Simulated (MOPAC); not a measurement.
**CH4F2O2Sn (SMILES C[O][Sn]([OH])([F])[F]): MNDO**

Aim: the vertical ionisation energy of CH4F2O2Sn at MNDO, from 2 runs. 

The results are computed with MOPAC 23.2.5.

3 further runs of the same task are left out: 1 that didn't finish, 2 set aside as unsound or not needed.

## 1. The molecule

CH4F2O2Sn has 10 atoms, charge 0, and is taken as a singlet. SMILES: `C[O][Sn]([OH])([F])[F]`. Geometry: optimised at MNDO. This is one conformer, not always the lowest.

Bond lengths: C1–O2 1.381 Å, O2–Sn3 1.982 Å, Sn3–O4 1.977 Å, Sn3–F5 1.889 Å, Sn3–F6 1.889 Å, C1–H7 1.121 Å, C1–H8 1.118 Å, C1–H9 1.118 Å, O4–H10 0.939 Å. Some angles: C1–O2–Sn3 122.3°, O2–Sn3–O4 117.5°, O2–Sn3–F5 108.3°, O2–Sn3–F6 108.3°, O4–Sn3–F5 109.4°, O4–Sn3–F6 109.4°, F5–Sn3–F6 102.9°, O2–C1–H7 106.7°, O2–C1–H8 113.0°, O2–C1–H9 113.0°.

## 2. The harmonic vibrations at MNDO

Input file mol.mop:

```
MNDO FORCE THERMO(298,398,100) THREADS=1 AUX(PRECISION=6)
CH4F2O2Sn charge 0
C[O][Sn]([OH])([F])[F]
C     -0.024461 +1    -1.784648 +1     0.442819 +1
O     -0.777148 +1    -0.651760 +1     0.683764 +1
Sn    -0.190122 +1     1.152564 +1     0.110703 +1
O      1.548213 +1     1.294636 +1    -0.820209 +1
F     -1.545373 +1     1.901344 +1    -0.971124 +1
F     -0.186931 +1     2.282574 +1     1.624201 +1
H     -0.595560 +1    -2.648132 +1     0.871885 +1
H      0.130860 +1    -1.981600 +1    -0.646966 +1
H      0.978440 +1    -1.755273 +1     0.936639 +1
H      1.755442 +1     2.179402 +1    -1.055260 +1
```

Launch:

```bash
$ mopac mol.mop
```

mol.out, shortened:

```text
MOPAC v23.2.5
MNDO CALCULATION RESULTS
[...]
           Empirical Formula: C H4 O2 Sn F2  =    10 atoms
      MOLECULAR POINT GROUP   :   Cs
[...]
 DIPOLE           X         Y         Z       TOTAL
 POINT-CHG.    -3.882     0.396    -0.029     3.902
 HYBRID         0.941     0.506     0.006     1.068
 SUM           -2.941     0.901    -0.023     3.076
          GRADIENT NORM =   0.00732
[...]
         ENERGY IS NOT MEANINGFULL. ZERO POINT ENERGY PRINTED
[...]
 FREQUENCY            -9.50         C  1 -- O  2         +22.5% (-99.9%)      0.0%
[...]
 FREQUENCY           105.95         C  1 -- H  7         +29.0% (447.9%)      0.0%
[...]
 FREQUENCY          3201.31         C  1 -- H  7         +65.9% ( 83.9%)     99.5%
[...]
 FREQUENCY          3203.15         C  1 -- H  8         +48.7% ( 72.1%)     97.8%
[...]
 FREQUENCY          3277.19         C  1 -- H  8         +33.9% ( 56.4%)     96.4%
[...]
 FREQUENCY          4057.77         O  4 -- H 10         +52.9% (100.0%)    100.0%
[...]
   TEMP. (K)   PARTITION FUNCTION   H.O.F.    ENTHALPY  HEAT CAPACITY ENTROPY
                                   KCAL/MOL   CAL/MOLE    CAL/K/MOL  CAL/K/MOL
 298.00  VIB.     0.4435D+04                  4055.7340    21.5650    30.2967
         ROT.     0.3208D+06                   888.2803     2.9808    28.1757
         INT.     0.1423D+10                  4944.0143    24.5458    58.4724
         TRA.     0.2832D+28                  1480.4672     4.9680    41.8516
         TOT.                     -134.922    6424.4815    29.5138   100.3240
 298.00  VIB.     0.4435D+04                  4055.7340    21.5650    30.2967
         ROT.     0.3208D+06                   888.2803     2.9808    28.1757
[...]
           FORCE CONSTANT IN CARTESIAN COORDINATES (Millidynes/A)
    ATOM   CHEMICAL       X               Y               Z
   NUMBER   SYMBOL  FORCE CONSTANT  FORCE CONSTANT  FORCE CONSTANT
      1       C       10.972576        8.896462        8.673146
      2       O       10.497091        3.382493        0.826215
      3      Sn        6.898231        6.687487        6.467294
      4       O        4.832620        8.613135        0.144683
      5       F        1.964844        0.181976        3.051967
      6       F        2.007775        0.184315        3.006697
      7       H        1.396212        5.328643        0.653718
      8       H        1.751857        1.688948        3.998556
      9       H        1.721657        1.640835        4.076870
     10       H        3.646350        6.242627        0.009026
[...]
 * JOB ENDED NORMALLY *
[...]
```

Run time: 0.24 s. Hardware: 1 thread of Arm Neoverse N1, shared host.

## 3. The doublet cation: a single-point energy at MNDO

Input file run.mop:

```
MNDO DOUBLET CHARGE=1 DISP 1SCF AUX(PRECISION=9) THREADS=1


C     -0.024461 +1    -1.784648 +1     0.442819 +1
O     -0.777148 +1    -0.651760 +1     0.683764 +1
Sn    -0.190122 +1     1.152564 +1     0.110703 +1
O      1.548213 +1     1.294636 +1    -0.820209 +1
F     -1.545373 +1     1.901344 +1    -0.971124 +1
F     -0.186931 +1     2.282574 +1     1.624201 +1
H     -0.595560 +1    -2.648132 +1     0.871885 +1
H      0.130860 +1    -1.981600 +1    -0.646966 +1
H      0.978440 +1    -1.755273 +1     0.936639 +1
H      1.755442 +1     2.179402 +1    -1.055260 +1
```

Launch:

```bash
$ mopac run.mop
```

run.out, shortened:

```text
MOPAC v23.2.5
MNDO CALCULATION RESULTS
[...]
           Empirical Formula: C H4 O2 Sn F2  =    10 atoms
      MOLECULAR POINT GROUP   :   Cs
[...]
     SCF FIELD WAS ACHIEVED
[...]
                              SUM =        119.51284 KCAL/MOL = FINAL HEAT OF FORMATION
          TOTAL ENERGY            =      -1870.75437 EV
          ELECTRONIC ENERGY       =      -4908.64555 EV
          CORE-CORE REPULSION     =       3037.89118 EV
          COSMO AREA              =        134.93 SQUARE ANGSTROMS
          COSMO VOLUME            =        124.67 CUBIC ANGSTROMS
          IONIZATION POTENTIAL    =         18.175352 EV
          ALPHA SOMO LUMO (EV)    =        -18.175 -9.093
          BETA  SOMO LUMO (EV)    =        -18.268 -9.715
          NO. OF ALPHA ELECTRONS  =         19
          NO. OF BETA  ELECTRONS  =         18
          MOLECULAR WEIGHT        =        204.7282         POINT GROUP:  Cs
[...]
              NET ATOMIC CHARGES AND DIPOLE CONTRIBUTIONS
  ATOM NO.   TYPE          CHARGE      No. of ELECS.   s-Pop       p-Pop
    1          C           0.072714        3.9273     1.25045     2.67683
    2          O          -0.006909        6.0069     1.83425     4.17266
    3         Sn           1.241819        2.7582     1.25256     1.50562
    4          O          -0.275649        6.2756     1.84069     4.43496
    5          F          -0.338958        7.3390     1.89128     5.44768
    6          F          -0.339029        7.3390     1.89125     5.44778
    7          H           0.106637        0.8934     0.89336
    8          H           0.147951        0.8520     0.85205
    9          H           0.148196        0.8518     0.85180
   10          H           0.243229        0.7568     0.75677
 DIPOLE           X         Y         Z       TOTAL
 POINT-CHG.     3.154    -8.435    -0.440     9.016
 HYBRID        -0.628     0.481     0.258     0.832
 SUM            2.527    -7.953    -0.182     8.347
[...]
                    (S**2)  =    0.765572
[...]
 * JOB ENDED NORMALLY *
[...]
```

Run time: 0.04 s. Hardware: 1 thread of Arm Neoverse N1, shared host.

## 4. Summary of results

At MNDO:

| quantity | value |
| --- | --- |
| run 2, MNDO: heat of formation | -134.9 kcal/mol |
| run 2, MNDO: lowest harmonic wavenumber | 10i cm⁻¹ (imaginary) |
| run 2, MNDO: highest harmonic wavenumber | 4058 cm⁻¹ |
| doublet cation: total energy | -68.74896 Eh |
| doublet cation: HOMO energy (over α and β) | -18.18 eV |
| doublet cation: LUMO energy (over α and β) | -9.71 eV |
| doublet cation: heat of formation | 119.5 kcal/mol |
| doublet cation: ⟨S²⟩ | 0.766 |
| vertical ionisation energy (to the doublet cation) | 11.033 eV |

What this shows: Removing an electron at fixed nuclei costs 11.03 eV (254 kcal/mol). 1 mode is imaginary (lowest 10i cm⁻¹); so small a value may be numerical noise or a very soft motion.
